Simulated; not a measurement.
**CH₆AlBSe: two torsions**

How does the energy of CH₆AlBSe, SMILES C[Se][BH][AlH2] change over two coordinates at once? A grid of runs gives the map.

Program: an electronic-structure code. Level of theory: RKS PBE0-D4/def2-SVP. These are calculated values, not measurements.

## (1) The system as given

SMILES `C[Se][BH][AlH2]`, 10 atoms, charge 0, spin multiplicity 1.

Atoms are counted from 1 here; the program's logs count them from 0.

Bond lengths: C1–Se2 1.978 Å, C1–H5 1.107 Å, C1–H6 1.107 Å, C1–H7 1.107 Å, Se2–B3 1.899 Å, B3–Al4 2.112 Å, B3–H8 1.221 Å, Al4–H9 1.611 Å, Al4–H10 1.612 Å. Angles: Se2–C1–H5 108.0°, Se2–C1–H6 109.8°, Se2–C1–H7 109.8°, H5–C1–H6 109.2°, H5–C1–H7 109.2°, H6–C1–H7 110.8°, C1–Se2–B3 103.8°, Se2–B3–Al4 124.8°, Se2–B3–H8 110.0°, Al4–B3–H8 125.2°, B3–Al4–H9 121.8°, B3–Al4–H10 121.6°, H9–Al4–H10 116.5°.

Geometry (Å):

```xyz
10

C    -1.35525    0.29561   -1.08727
Se   -1.18251   -1.44723   -0.16802
B     0.40682   -1.26259    0.85501
Al    1.61537    0.46896    0.90317
H    -2.16481    0.20823   -1.83659
H    -1.62168    1.08065   -0.35402
H    -0.40737    0.54403   -1.60296
H     0.62464   -2.28959    1.47750
H     1.47694    1.56920    2.07227
H     2.69095    0.78163   -0.25598
```

This geometry comes from a loose relaxation at PBE in a small basis, which is not shown.

## (2) The minimum at this level

input.yaml

```yaml
crystal:
  periodic: [false, false, false]
  atoms:
    - { symbol: C, position_ang: [-1.355246, 0.295612, -1.087274] }
    - { symbol: Se, position_ang: [-1.182514, -1.447229, -0.168019] }
    - { symbol: B, position_ang: [0.406818, -1.262593, 0.855015] }
    - { symbol: Al, position_ang: [1.615369, 0.468955, 0.903169] }
    - { symbol: H, position_ang: [-2.164806, 0.208233, -1.836586] }
    - { symbol: H, position_ang: [-1.621677, 1.080654, -0.354023] }
    - { symbol: H, position_ang: [-0.407371, 0.544027, -1.602965] }
    - { symbol: H, position_ang: [0.624638, -2.289588, 1.477498] }
    - { symbol: H, position_ang: [1.476939, 1.569198, 2.072267] }
    - { symbol: H, position_ang: [2.69095, 0.78163, -0.255983] }
basis:
  gaussian: { orbitals: def2-SVP }
hamiltonian:
  xc: pbe0
  dispersion: d4
output:
  forces: true
relax:
  f_tol: 0.003
  max_steps: 120
```

Started as:

```sh
> dft run input.yaml --threads 1 --pin off --max-ram 2560MiB --backend cpu --events-out ev --progress --plain --runs-dir out
```

What it wrote:

```text
Warning: RAYON_NUM_THREADS=1 ignored (pool sized by the plan → 1); use --threads N
The last accepted step is kept in <dir> (removed where the run ends without a failure and the disk answers)
Engine: dft, aarch64-unknown-linux-gnu
Functional definition: PBE0
  parameter a = 0.25
  parameter kappa = 0.804
  parameter beta = 0.06672455060314922
  exchange = (1 - a)*pbe_x(kappa = kappa, mu = beta*pi^2/3) + a*exact_x
  correlation = pbe_c(beta = beta)
1154 factors; integrals over basis functions are off by at most 2.8e-4 eV
mean field evaluation 1: about -73728.2483 eV, gradient 3.9e1 eV
mean field evaluation 2: about -73726.3118 eV, gradient 4.7e1 eV
mean field evaluation 4: about -73732.4739 eV, gradient 1.3e0 eV
mean field evaluation 8: about -73732.4922 eV, gradient 3.8e-2 eV
mean field -73732.49219829 eV, -2709.6191106089 hartree, gradient 3.5e-5 eV, S^2 0.000000; 0 other end points of the search recorded, 0 dependent functions left out
the calculation of the forces begins
reference -73732.49222968 eV, -2709.6191117624 hartree; 32, 32 occupied and 76, 76 virtual orbitals, 1154 factors
relax step   1: F+E_penalty+E_count = -73732.67795519 eV  Δ(F+E_penalty+E_count) = +0.000e0 eV  max|allowed force component| = 3.242e-1 eV/Å  Δτ_max = 0.0000 Å  (25 SCF iters, accepted)
these checks for a lower state are left out or cut short: starts, cluster_reference, orbital_swaps, neighbouring_geometries, increment
1154 factors; integrals over basis functions are off by at most 2.7e-4 eV
mean field evaluation 16: about -73732.4851 eV, gradient 1.0e0 eV
mean field -73732.50278983 eV, -2709.6194998407 hartree, gradient 1.7e-5 eV, S^2 0.000000; 0 other end points of the search recorded, 0 dependent functions left out
the calculation of the forces begins
reference -73732.50282112 eV, -2709.6195009909 hartree; 32, 32 occupied and 76, 76 virtual orbitals, 1154 factors
relax step   2: F+E_penalty+E_count = -73732.68928762 eV  Δ(F+E_penalty+E_count) = -1.133e-2 eV  max|allowed force component| = 1.128e-1 eV/Å  Δτ_max = 0.0231 Å  (31 SCF iters, accepted)
these checks for a lower state are left out or cut short: starts, cluster_reference, orbital_swaps, neighbouring_geometries, increment
1154 factors; integrals over basis functions are off by at most 2.7e-4 eV
mean field -73732.50367103 eV, -2709.6195322243 hartree, gradient 1.3e-5 eV, S^2 0.000000; 0 other end points of the search recorded, 0 dependent functions left out
the calculation of the forces begins
reference -73732.50370233 eV, -2709.6195333747 hartree; 32, 32 occupied and 76, 76 virtual orbitals, 1154 factors
relax step   3: F+E_penalty+E_count = -73732.69012873 eV  Δ(F+E_penalty+E_count) = -8.411e-4 eV  max|allowed force component| = 2.755e-2 eV/Å  Δτ_max = 0.0148 Å  (24 SCF iters, accepted)
these checks for a lower state are left out or cut short: starts, cluster_reference, orbital_swaps, neighbouring_geometries, increment
1154 factors; integrals over basis functions are off by at most 2.7e-4 eV
mean field evaluation 32: about -73732.5038 eV, gradient 2.5e-4 eV
mean field -73732.50377832 eV, -2709.6195361670 hartree, gradient 2.0e-5 eV, S^2 0.000000; 0 other end points of the search recorded, 0 dependent functions left out
the calculation of the forces begins
reference -73732.50380961 eV, -2709.6195373171 hartree; 32, 32 occupied and 76, 76 virtual orbitals, 1154 factors
relax step   4: F+E_penalty+E_count = -73732.69029863 eV  Δ(F+E_penalty+E_count) = -1.699e-4 eV  max|allowed force component| = 7.918e-3 eV/Å  Δτ_max = 0.0080 Å  (24 SCF iters, accepted)
these checks for a lower state are left out or cut short: starts, cluster_reference, orbital_swaps, neighbouring_geometries, increment
1154 factors; integrals over basis functions are off by at most 2.7e-4 eV
mean field -73732.50391606 eV, -2709.6195412290 hartree, gradient 2.1e-5 eV, S^2 0.000000; 0 other end points of the search recorded, 0 dependent functions left out
the calculation of the forces begins
reference -73732.50394737 eV, -2709.6195423796 hartree; 32, 32 occupied and 76, 76 virtual orbitals, 1154 factors
relax step   5: F+E_penalty+E_count = -73732.69033600 eV  Δ(F+E_penalty+E_count) = -3.736e-5 eV  max|allowed force component| = 1.234e-2 eV/Å  Δτ_max = 0.0223 Å  (24 SCF iters, accepted)
these checks for a lower state are left out or cut short: starts, cluster_reference, orbital_swaps, neighbouring_geometries, increment
1154 factors; integrals over basis functions are off by at most 2.7e-4 eV
mean field -73732.50402459 eV, -2709.6195452173 hartree, gradient 2.5e-5 eV, S^2 0.000000; 0 other end points of the search recorded, 0 dependent functions left out
the calculation of the forces begins
reference -73732.50405590 eV, -2709.6195463682 hartree; 32, 32 occupied and 76, 76 virtual orbitals, 1154 factors
relax step   6: F+E_penalty+E_count = -73732.69040916 eV  Δ(F+E_penalty+E_count) = -7.316e-5 eV  max|allowed force component| = 1.111e-2 eV/Å  Δτ_max = 0.0129 Å  (24 SCF iters, accepted)
these checks for a lower state are left out or cut short: starts, cluster_reference, orbital_swaps, neighbouring_geometries, increment
1154 factors; integrals over basis functions are off by at most 2.7e-4 eV
mean field -73732.50414331 eV, -2709.6195495804 hartree, gradient 1.3e-5 eV, S^2 0.000000; 0 other end points of the search recorded, 0 dependent functions left out
the calculation of the forces begins
reference -73732.50417463 eV, -2709.6195507312 hartree; 32, 32 occupied and 76, 76 virtual orbitals, 1154 factors
relax step   7: F+E_penalty+E_count = -73732.69050944 eV  Δ(F+E_penalty+E_count) = -1.003e-4 eV  max|allowed force component| = 1.246e-2 eV/Å  Δτ_max = 0.0132 Å  (24 SCF iters, accepted)
these checks for a lower state are left out or cut short: starts, cluster_reference, orbital_swaps, neighbouring_geometries, increment
1154 factors; integrals over basis functions are off by at most 2.7e-4 eV
mean field -73732.50431297 eV, -2709.6195558154 hartree, gradient 1.7e-5 eV, S^2 0.000000; 0 other end points of the search recorded, 0 dependent functions left out
the calculation of the forces begins
reference -73732.50434429 eV, -2709.6195569662 hartree; 32, 32 occupied and 76, 76 virtual orbitals, 1154 factors
relax step   8: F+E_penalty+E_count = -73732.69060897 eV  Δ(F+E_penalty+E_count) = -9.953e-5 eV  max|allowed force component| = 3.598e-2 eV/Å  Δτ_max = 0.0354 Å  (30 SCF iters, accepted)
these checks for a lower state are left out or cut short: starts, cluster_reference, orbital_swaps, neighbouring_geometries, increment
1154 factors; integrals over basis functions are off by at most 2.7e-4 eV
mean field evaluation 64: about -73732.5044 eV, gradient 8.2e-6 eV
mean field -73732.50436349 eV, -2709.6195576718 hartree, gradient 8.2e-6 eV, S^2 0.000000; 0 other end points of the search recorded, 0 dependent functions left out
the calculation of the forces begins
reference -73732.50439480 eV, -2709.6195588226 hartree; 32, 32 occupied and 76, 76 virtual orbitals, 1154 factors
relax step   9: F+E_penalty+E_count = -73732.69066468 eV  Δ(F+E_penalty+E_count) = -5.571e-5 eV  max|allowed force component| = 2.923e-2 eV/Å  Δτ_max = 0.0073 Å  (24 SCF iters, accepted)
these checks for a lower state are left out or cut short: starts, cluster_reference, orbital_swaps, neighbouring_geometries, increment
1154 factors; integrals over basis functions are off by at most 2.7e-4 eV
mean field -73732.50441239 eV, -2709.6195594689 hartree, gradient 1.7e-5 eV, S^2 0.000000; 0 other end points of the search recorded, 0 dependent functions left out
the calculation of the forces begins
reference -73732.50444369 eV, -2709.6195606192 hartree; 32, 32 occupied and 76, 76 virtual orbitals, 1154 factors
relax step  10: F+E_penalty+E_count = -73732.69076477 eV  Δ(F+E_penalty+E_count) = -1.001e-4 eV  max|allowed force component| = 1.804e-2 eV/Å  Δτ_max = 0.0251 Å  (30 SCF iters, accepted)
these checks for a lower state are left out or cut short: starts, cluster_reference, orbital_swaps, neighbouring_geometries, increment
1154 factors; integrals over basis functions are off by at most 2.7e-4 eV
mean field -73732.50441151 eV, -2709.6195594366 hartree, gradient 1.7e-5 eV, S^2 0.000000; 0 other end points of the search recorded, 0 dependent functions left out
the calculation of the forces begins
reference -73732.50444281 eV, -2709.6195605866 hartree; 32, 32 occupied and 76, 76 virtual orbitals, 1154 factors
relax step  11: F+E_penalty+E_count = -73732.69080943 eV  Δ(F+E_penalty+E_count) = -4.466e-5 eV  max|allowed force component| = 1.614e-2 eV/Å  Δτ_max = 0.0269 Å  (29 SCF iters, accepted)
these checks for a lower state are left out or cut short: starts, cluster_reference, orbital_swaps, neighbouring_geometries, increment
1154 factors; integrals over basis functions are off by at most 2.6e-4 eV
mean field -73732.50426793 eV, -2709.6195541600 hartree, gradient 1.7e-5 eV, S^2 0.000000; 0 other end points of the search recorded, 0 dependent functions left out
the calculation of the forces begins
reference -73732.50429921 eV, -2709.6195553096 hartree; 32, 32 occupied and 76, 76 virtual orbitals, 1154 factors
relax step  12: F+E_penalty+E_count = -73732.69077926 eV  Δ(F+E_penalty+E_count) = +3.016e-5 eV  max|allowed force component| = 1.882e-2 eV/Å  Δτ_max = 0.0315 Å  (30 SCF iters, rejected (line search))
these checks for a lower state are left out or cut short: starts, cluster_reference, orbital_swaps, neighbouring_geometries, increment
1154 factors; integrals over basis functions are off by at most 2.7e-4 eV
mean field -73732.50440441 eV, -2709.6195591755 hartree, gradient 2.5e-5 eV, S^2 0.000000; 0 other end points of the search recorded, 0 dependent functions left out
the calculation of the forces begins
reference -73732.50443570 eV, -2709.6195603253 hartree; 32, 32 occupied and 76, 76 virtual orbitals, 1154 factors
relax step  13: F+E_penalty+E_count = -73732.69084884 eV  Δ(F+E_penalty+E_count) = -3.941e-5 eV  max|allowed force component| = 1.008e-2 eV/Å  Δτ_max = 0.0155 Å  (23 SCF iters, accepted)
these checks for a lower state are left out or cut short: starts, cluster_reference, orbital_swaps, neighbouring_geometries, increment
1154 factors; integrals over basis functions are off by at most 2.6e-4 eV
mean field evaluation 96: about -73732.5044 eV, gradient 5.7e-4 eV
mean field -73732.50439402 eV, -2709.6195587937 hartree, gradient 2.0e-5 eV, S^2 0.000000; 0 other end points of the search recorded, 0 dependent functions left out
the calculation of the forces begins
reference -73732.50442530 eV, -2709.6195599434 hartree; 32, 32 occupied and 76, 76 virtual orbitals, 1154 factors
relax step  14: F+E_penalty+E_count = -73732.69087018 eV  Δ(F+E_penalty+E_count) = -2.134e-5 eV  max|allowed force component| = 4.574e-3 eV/Å  Δτ_max = 0.0137 Å  (23 SCF iters, accepted)
these checks for a lower state are left out or cut short: starts, cluster_reference, orbital_swaps, neighbouring_geometries, increment
1154 factors; integrals over basis functions are off by at most 2.6e-4 eV
mean field -73732.50438278 eV, -2709.6195583808 hartree, gradient 2.2e-5 eV, S^2 0.000000; 0 other end points of the search recorded, 0 dependent functions left out
the calculation of the forces begins
reference -73732.50441407 eV, -2709.6195595304 hartree; 32, 32 occupied and 76, 76 virtual orbitals, 1154 factors
relax step  15: F+E_penalty+E_count = -73732.69088010 eV  Δ(F+E_penalty+E_count) = -9.920e-6 eV  max|allowed force component| = 4.769e-3 eV/Å  Δτ_max = 0.0136 Å  (23 SCF iters, accepted)
these checks for a lower state are left out or cut short: starts, cluster_reference, orbital_swaps, neighbouring_geometries, increment
1154 factors; integrals over basis functions are off by at most 2.6e-4 eV
mean field -73732.50438659 eV, -2709.6195585205 hartree, gradient 1.1e-5 eV, S^2 0.000000; 0 other end points of the search recorded, 0 dependent functions left out
the calculation of the forces begins
reference -73732.50441787 eV, -2709.6195596701 hartree; 32, 32 occupied and 76, 76 virtual orbitals, 1154 factors
relax step  16: F+E_penalty+E_count = -73732.69088586 eV  Δ(F+E_penalty+E_count) = -5.758e-6 eV  max|allowed force component| = 3.347e-3 eV/Å  Δτ_max = 0.0085 Å  (24 SCF iters, accepted)
these checks for a lower state are left out or cut short: starts, cluster_reference, orbital_swaps, neighbouring_geometries, increment
1154 factors; integrals over basis functions are off by at most 2.6e-4 eV
mean field -73732.50439858 eV, -2709.6195589613 hartree, gradient 4.3e-5 eV, S^2 0.000000; 0 other end points of the search recorded, 0 dependent functions left out
the calculation of the forces begins
reference -73732.50442986 eV, -2709.6195601109 hartree; 32, 32 occupied and 76, 76 virtual orbitals, 1154 factors
relax step  17: F+E_penalty+E_count = -73732.69088816 eV  Δ(F+E_penalty+E_count) = -2.297e-6 eV  max|allowed force component| = 1.361e-3 eV/Å  Δτ_max = 0.0036 Å  (21 SCF iters, accepted)
1154 factors; integrals over basis functions are off by at most 2.6e-4 eV
mean field evaluation 128: about -73732.5044 eV, gradient 2.5e-4 eV
mean field -73732.50439858 eV, -2709.6195589613 hartree, gradient 4.3e-5 eV, S^2 0.000000; 1 other end points of the search recorded, 0 dependent functions left out
the calculation of the forces begins
reference -73732.50442986 eV, -2709.6195601109 hartree; 32, 32 occupied and 76, 76 virtual orbitals, 1154 factors
Total energy: -73732.69091944 eV, -2709.6264134764 hartree
Atom 0 at    -1.348360     0.290197    -1.075756 Å, force    -0.000488    -0.000560    -0.000568 eV/Å
Atom 1 at    -1.161817    -1.447275    -0.198212 Å, force     0.000475    -0.000235     0.000737 eV/Å
Atom 2 at     0.415805    -1.265246     0.827031 Å, force    -0.000924     0.000627    -0.000488 eV/Å
Atom 3 at     1.603328     0.479461     0.907772 Å, force     0.000375     0.001361     0.000642 eV/Å
Atom 4 at    -2.253505     0.261625    -1.696393 Å, force    -0.000107    -0.000130    -0.000183 eV/Å
Atom 5 at    -1.457521     1.083260    -0.323595 Å, force     0.000240     0.000322     0.000359 eV/Å
Atom 6 at    -0.480339     0.482299    -1.720939 Å, force     0.000207     0.000412     0.000003 eV/Å
Atom 7 at     0.646265    -2.291499     1.429617 Å, force     0.000280    -0.000220    -0.000064 eV/Å
Atom 8 at     1.323833     1.630019     1.981264 Å, force     0.000358    -0.001318    -0.001052 eV/Å
Atom 9 at     2.795411     0.726058    -0.127690 Å, force    -0.000417    -0.000259     0.000616 eV/Å
Dipole moment:    -0.170961     0.113861    -0.168673 e Å
```

Wall time 1.8 min (1 thread of Arm Neoverse V1, shared host); peak memory 0.25 GiB.

Step by step:

| step | energy from step 1 (eV) | largest force component (eV/Å) |
| --- | --- | --- |
| 1 | 0.0000 | 0.3242 |
| 2 | -0.0113 | 0.1128 |
| 3 | -0.0122 | 0.0275 |
| 4 | -0.0123 | 0.0079 |
| 5 | -0.0124 | 0.0123 |
| 6 | -0.0125 | 0.0111 |
| 7 | -0.0126 | 0.0125 |
| 8 | -0.0127 | 0.0360 |
| 9 | -0.0127 | 0.0292 |
| 10 | -0.0128 | 0.0180 |
| 11 | -0.0129 | 0.0161 |
| 12 | -0.0128 | 0.0188 |
| 13 | -0.0129 | 0.0101 |
| 14 | -0.0129 | 0.0046 |
| 15 | -0.0129 | 0.0048 |
| 16 | -0.0129 | 0.0033 |
| 17 | -0.0129 | 0.0014 |

Close pairs (by a distance rule), those that changed most:

| bond | before (Å) | after (Å) | change (Å) |
| --- | --- | --- | --- |
| C1–Se2 | 1.978 | 1.955 | -0.023 |
| Al4–H10 | 1.612 | 1.598 | -0.014 |
| Al4–H9 | 1.611 | 1.598 | -0.013 |
| Se2–B3 | 1.899 | 1.890 | -0.009 |
| C1–H7 | 1.107 | 1.098 | -0.009 |
| C1–H5 | 1.107 | 1.098 | -0.009 |
| B3–H8 | 1.221 | 1.212 | -0.008 |
| C1–H6 | 1.107 | 1.098 | -0.008 |

(Part 1 of 2 ends here.)
